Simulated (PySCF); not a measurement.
# C₅H₁₃Si+: runs on many settings, part 3 of 3

PySCF 2.14.0. Atoms count from 0. Earlier steps stand in the parts before.

## Step 5: Shielding tensors: HF/pcSseg-1 in water

Job settings and geometry (Å):

```
{"job": {"kind": "nmr", "xc": "HF", "basis": "pcSseg-1", "solvent": "water", "pop": false}, "charge": 1, "multiplicity": 1}
C      2.149892     0.094117     0.332804
C      1.441252    -1.235404     0.128593
C      0.236196    -1.110959    -0.825836
Si    -1.019714     0.164966    -0.221262
C     -2.047502    -0.214721     1.309323
C     -1.135837     1.838681    -1.074253
H      1.501890     0.814464     0.833335
H      2.468668     0.515523    -0.617276
H      3.032647    -0.042370     0.950595
H      1.115834    -1.631509     1.091260
H      2.139991    -1.952832    -0.301955
H      0.607702    -0.837130    -1.818635
H     -0.231417    -2.094532    -0.928043
H     -2.208342    -1.286011     1.438331
H     -1.552089     0.145113     2.211524
H     -3.025279     0.265084     1.270336
H     -0.149483     2.227858    -1.329521
H     -1.635666     2.580866    -0.451790
H     -1.698547     1.768045    -2.004992
```

Level: GIAO HF/pcSseg-1 NMR shielding, non-relativistic, IEF-PCM water.

Output:

```text
final grid: 137808 points
cycle   1  E = -485.5587885812  dE =  8.912e-01  |g| = 4.527e-01  |ddm| = 3.450e+00
cycle   2  E = -485.6360009209  dE = -7.721e-02  |g| = 1.357e-01  |ddm| = 6.538e-01
cycle   3  E = -485.6419056268  dE = -5.905e-03  |g| = 4.420e-02  |ddm| = 1.609e-01
cycle   4  E = -485.6425983295  dE = -6.927e-04  |g| = 8.214e-03  |ddm| = 5.354e-02
cycle   5  E = -485.6426241867  dE = -2.586e-05  |g| = 2.331e-03  |ddm| = 1.094e-02
cycle   6  E = -485.6426271280  dE = -2.941e-06  |g| = 5.260e-04  |ddm| = 4.095e-03
cycle   7  E = -485.6426273478  dE = -2.198e-07  |g| = 1.560e-04  |ddm| = 1.294e-03
cycle   8  E = -485.6426273638  dE = -1.603e-08  |g| = 4.568e-05  |ddm| = 3.266e-04
cycle   9  E = -485.6426273653  dE = -1.443e-09  |g| = 9.602e-06  |ddm| = 1.022e-04
cycle  10  E = -485.6426273654  dE = -8.720e-11  |g| = 3.678e-06  |ddm| = 2.244e-05
converged SCF energy = -485.6426273654

GIAO shielding tensors (ppm)
atom      isotropic    diamagn.    paramagn.     s11        s22        s33       span
  0 C      173.055     249.669     -76.613    161.348    169.212    188.606     27.258
  1 C      174.636     246.760     -72.125    167.715    175.419    180.773     13.058
  2 C      163.870     256.247     -92.377    135.107    174.061    182.443     47.336
  3 Si      26.679     879.291    -852.612   -126.510    -92.381    298.929    425.439
  4 C      183.137     255.400     -72.263    161.397    187.146    200.868     39.471
  5 C      180.320     255.866     -75.546    156.230    185.780    198.950     42.720
  6 H       31.945      33.468      -1.523     27.719     31.390     36.727      9.009
  7 H       30.715      31.711      -0.996     27.080     28.807     36.260      9.180
  8 H       30.534      29.582       0.952     25.707     27.259     38.635     12.929
  9 H       30.165      32.388      -2.223     25.896     28.737     35.863      9.967
 10 H       30.163      30.554      -0.391     24.820     27.974     37.694     12.874
 11 H       29.669      32.816      -3.147     26.147     27.968     34.893      8.745
 12 H       29.881      31.631      -1.750     25.883     26.802     36.957     11.074
 13 H       29.991      30.284      -0.293     25.104     28.084     36.784     11.680
 14 H       30.254      30.906      -0.653     26.141     27.337     37.283     11.141
 15 H       30.091      28.254       1.837     25.316     27.539     37.416     12.100
 16 H       30.079      31.812      -1.733     25.471     28.469     36.297     10.826
 17 H       30.018      29.514       0.504     25.420     27.778     36.856     11.436
 18 H       30.274      28.455       1.820     26.028     26.833     37.962     11.934
```

It took 11 s on 1 thread of Arm Neoverse V1, shared host; peak memory 0.88 GiB.

This run: δ C2 30.4, C0 21.2, C1 19.6, C4 12.6, H11 2.36, H13 2.01 ppm (means over like atoms).

## Step 6: TDDFT and polarisability: BP86/ANO-RCC-VDZP

The job, as its differences from that of step 5:

```diff
@@ -1,2 +1,2 @@
-{"job": {"kind": "nmr", "xc": "HF", "basis": "pcSseg-1", "solvent": "water", "pop": false}, "charge": 1, "multiplicity": 1}
+{"job": {"kind": "uv", "xc": "BP86", "basis": "ANO-RCC-VDZP", "nstates": 25, "ntriplets": 2, "tda": false, "scf": {"guess": "huckel", "level_shift": 0.1}}, "charge": 1, "multiplicity": 1}
 C      2.149892     0.094117     0.332804
```

With the program's defaults for keys left out, this is: TDDFT BP86/ANO-RCC-VDZP, vertical, gas phase, core orbitals frozen in the response.

Output:

```text
final grid: 137808 points
cycle   1  E = -485.2459049547  dE = -8.331e-01  |g| = 3.045e+00  |ddm| = 6.074e+00
cycle   2  E = -482.7492680025  dE =  2.497e+00  |g| = 3.599e+00  |ddm| = 6.903e+00
cycle   3  E = -487.2417328792  dE = -4.492e+00  |g| = 1.015e+00  |ddm| = 5.619e+00
cycle   4  E = -487.5437395844  dE = -3.020e-01  |g| = 2.367e-01  |ddm| = 1.230e+00
cycle   5  E = -487.5585509907  dE = -1.481e-02  |g| = 9.081e-02  |ddm| = 3.522e-01
cycle   6  E = -487.5609555930  dE = -2.405e-03  |g| = 1.808e-02  |ddm| = 1.224e-01
cycle   7  E = -487.5610495198  dE = -9.393e-05  |g| = 4.934e-03  |ddm| = 2.198e-02
cycle   8  E = -487.5610551610  dE = -5.641e-06  |g| = 1.954e-03  |ddm| = 5.740e-03
cycle   9  E = -487.5610560922  dE = -9.312e-07  |g| = 5.177e-04  |ddm| = 1.957e-03
cycle  10  E = -487.5610561368  dE = -4.461e-08  |g| = 1.513e-04  |ddm| = 6.299e-04
cycle  11  E = -487.5610561438  dE = -7.026e-09  |g| = 3.783e-05  |ddm| = 1.765e-04
cycle  12  E = -487.5610561441  dE = -3.101e-10  |g| = 2.894e-05  |ddm| = 8.159e-05
level shift removed, Fock matrix diagonalised once more
converged SCF energy = -487.5610561441

Static polarisability (au): isotropic 78.227, principal 65.990 79.861 88.830

Singlet excitations
state   eV       nm        f      main configurations
  1   3.8020    326.1   0.00020   H->L 0.99
  2   4.1430    299.3   0.00296   H-1->L 0.97
  3   4.3625    284.2   0.00745   H-2->L 0.98
  4   4.9455    250.7   0.00284   H-3->L 0.99
  5   5.2138    237.8   0.00804   H-4->L 0.99
  6   5.8660    211.4   0.00305   H-5->L 0.99
  7   6.4265    192.9   0.00120   H-6->L 0.98
  8   6.6997    185.1   0.01123   H-8->L 0.66, H->L+1 0.18, H-9->L 0.09
  9   6.8181    181.8   0.05583   H-7->L 0.84
 10   6.8768    180.3   0.04050   H->L+1 0.51, H-9->L 0.32
 11   6.9944    177.3   0.06216   H-9->L 0.45, H-1->L+1 0.21, H-8->L 0.16
 12   7.1860    172.5   0.09290   H-1->L+1 0.71, H->L+1 0.11
 13   7.2790    170.3   0.01392   H-2->L+1 0.95
 14   7.4039    167.5   0.00697   H-11->L 0.94
 15   7.4930    165.5   0.03978   H-10->L 0.83
 16   8.1335    152.4   0.05806   H-3->L+1 0.70, H-4->L+1 0.15
 17   8.2932    149.5   0.02747   H-4->L+1 0.56, H->L+2 0.37
 18   8.4362    147.0   0.09523   H->L+2 0.50, H-4->L+1 0.17, H-3->L+1 0.15
 19   8.6118    144.0   0.02239   H->L+3 0.71, H->L+4 0.16
 20   8.7016    142.5   0.02050   H-1->L+2 0.54, H->L+4 0.31
 21   8.7356    141.9   0.04339   H->L+4 0.43, H-1->L+2 0.32, H-1->L+3 0.08
 22   8.8576    140.0   0.00887   H-5->L+1 0.43, H-2->L+2 0.40, H-1->L+3 0.12
 23   8.8672    139.8   0.01808   H-2->L+2 0.53, H-5->L+1 0.37
 24   8.9270    138.9   0.04429   H-1->L+3 0.70
 25   9.0335    137.2   0.01264   H-1->L+4 0.35, H-12->L 0.32, H-2->L+3 0.21

Triplet excitations (Tamm-Dancoff, eV): 3.5343 4.0314
```

Run time: 89 s. Hardware: 1 thread of Arm Neoverse V1, shared host; peak memory 0.58 GiB.

This run: HOMO -12.07 eV, LUMO -8.35 eV; lowest singlet 3.80 eV.

## Step 7: Comparing the runs: NMR shifts

Shifts (ppm) of some atoms, chosen among heavy atoms and hydrogens apart, means over like atoms, with basis size and wall time:

| run | C2 | C0 | C1 | C4 | H11 | H9 | Si3 | functions | time |
| --- | --- | --- | --- | --- | --- | --- | --- | --- | --- |
| HSE06/pcSseg-1 | 43.7 | 26.5 | 25.7 | 20.4 | 2.85 | 2.40 | 440.7 | 174 | 50 s |
| HF/pcSseg-1 in water | 30.4 | 21.2 | 19.6 | 12.6 | 2.36 | 1.97 | 366.4 | 174 | 11 s |

## Step 8: Run by run: electronic excitations

Excitations and ground-state properties, with basis size and wall time:

| run | lowest singlet (eV) | brightest (eV) | f | gap (eV) | α (Å³) | functions | time |
| --- | --- | --- | --- | --- | --- | --- | --- |
| PBE0/def2-SVPD | 4.49 | 7.94 | 0.159 | 5.90 | 11.92 | 228 | 66 s |
| BP86/ANO-RCC-VDZP | 3.80 | 8.44 | 0.095 | 3.71 | 11.59 | 153 | 89 s |

## Step 9: What came out

This closing draws on all 3 parts.

```
                                                                quantity                                           value
13C shifts against TMS (HSE06/pcSseg-1, means over atoms taken as alike)                      43.7, 26.5, 25.7, 20.4 ppm
 1H shifts against TMS (HSE06/pcSseg-1, means over atoms taken as alike)                      2.85, 2.40, 2.37, 1.25 ppm
                                29Si shifts against TMS (HSE06/pcSseg-1)                                       440.7 ppm
                                         lowest singlet (PBE0/def2-SVPD)                     4.49 eV (276 nm), f = 0.001
                                brightest single state of those computed                    state 11, 7.94 eV, f = 0.159
                                                          lowest triplet                                         4.11 eV
                           largest coupling of the table (PBE0/pcSseg-0)  1J(C,H) C1–H9, 143.7 Hz (mean over like pairs)
                                               range of the shift of Si3                              366.4 to 440.7 ppm
                                             range of the lowest singlet                                 3.80 to 4.49 eV
```

In words: Single values in the summary come from the first sound run of each kind (HSE06/pcSseg-1; PBE0/def2-SVPD; PBE0/pcSseg-0), which need not be the best level. At HSE06/pcSseg-1: The largest span, 579 ppm, is at Si3, where the paramagnetic term is -977 ppm. By nearest atom (HSE06/pcSseg-1), the HOMO sits on H10 22 %; C2 15 % and the LUMO on Si3 62 %. The lowest singlet, at 4.49 eV, is HOMO→LUMO 0.96 and is weak; of the 25 states computed, the strongest absorption comes from state 11 at 7.94 eV. The lowest triplet lies 0.38 eV below the lowest singlet (triplets in Tamm-Dancoff, singlets in full TDDFT). In the run at PBE0/pcSseg-0, the largest coupling of the table is C1–H9 (mean over like pairs), 143.7 Hz, of which the Fermi-contact term gives 141.6 Hz. Couplings across rotatable bonds belong to this one conformer; where others are populated, the observed values are averages, and the simulated multiplets take (2 J gauche + J anti)/3 across rotating chain bonds. In ppm, Si3 moves most: its shift spreads over 74.3 ppm, from 366.4 (HF/pcSseg-1 in water) to 440.7 (HSE06/pcSseg-1). Each shift counts from a reference computed in the same medium, and that reference moves with the solvent too, so shifts and shieldings show the solvent's effect differently. The lowest singlet runs from 3.80 eV (BP86/ANO-RCC-VDZP) to 4.49 eV (PBE0/def2-SVPD), while the orbital gap spans 3.71 to 5.90 eV. The lowest state need not be the same one in every run. Couplings from bases without tight functions are rough.
